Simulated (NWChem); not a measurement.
tert-butanol (C4H10O); SMILES CC(C)(C)O

```xyz
15

C      0.4119     0.7456    -1.2577
C     -0.0183    -0.0090     0.0000
C      0.4119     0.7456     1.2577
C      0.5471    -1.4225     0.0000
O     -1.4289    -0.1711     0.0000
H      1.5068     0.8401    -1.3228
H      0.0511     0.2205    -2.1547
H     -0.0110     1.7643    -1.2649
H      0.0511     0.2205     2.1547
H      1.5068     0.8401     1.3228
H     -0.0110     1.7643     1.2649
H      1.6469    -1.4114     0.0000
H      0.1991    -1.9677    -0.8898
H      0.1991    -1.9677     0.8898
H     -1.8236     0.7079     0.0000
```
Atoms are numbered in this order, from 1.

Computed with NWChem. Pople sets run with spherical d functions. Coordinates come from a PBE0/def2-SVP optimisation.

**Question.** Taking PBE/6-311++G** as the yardstick, which of these has the fewest basis functions while keeping “dipole (D)” within 0.05 D of it: PBE/6-31+G*; PBE/3-21G; PBE/6-311G**; PBE/6-31G*; PBE/STO-3G?

**Answer.** PBE/6-31+G* (a larger set in the list lies outside the tolerance).
```
level           basis functions  dipole (D)  relative time (rough)
--------------  ---------------  ----------  ---------------------
PBE/STO-3G                   35        1.21                      1
PBE/3-21G                    65        1.45                      1
PBE/6-31G*                   90        1.38                      3
PBE/6-31+G*                 110        1.64                      6
PBE/6-311G**                150        1.39                      8
PBE/6-311++G**              180        1.60                     10
```

The yardstick is one finite set, not the basis-set limit.
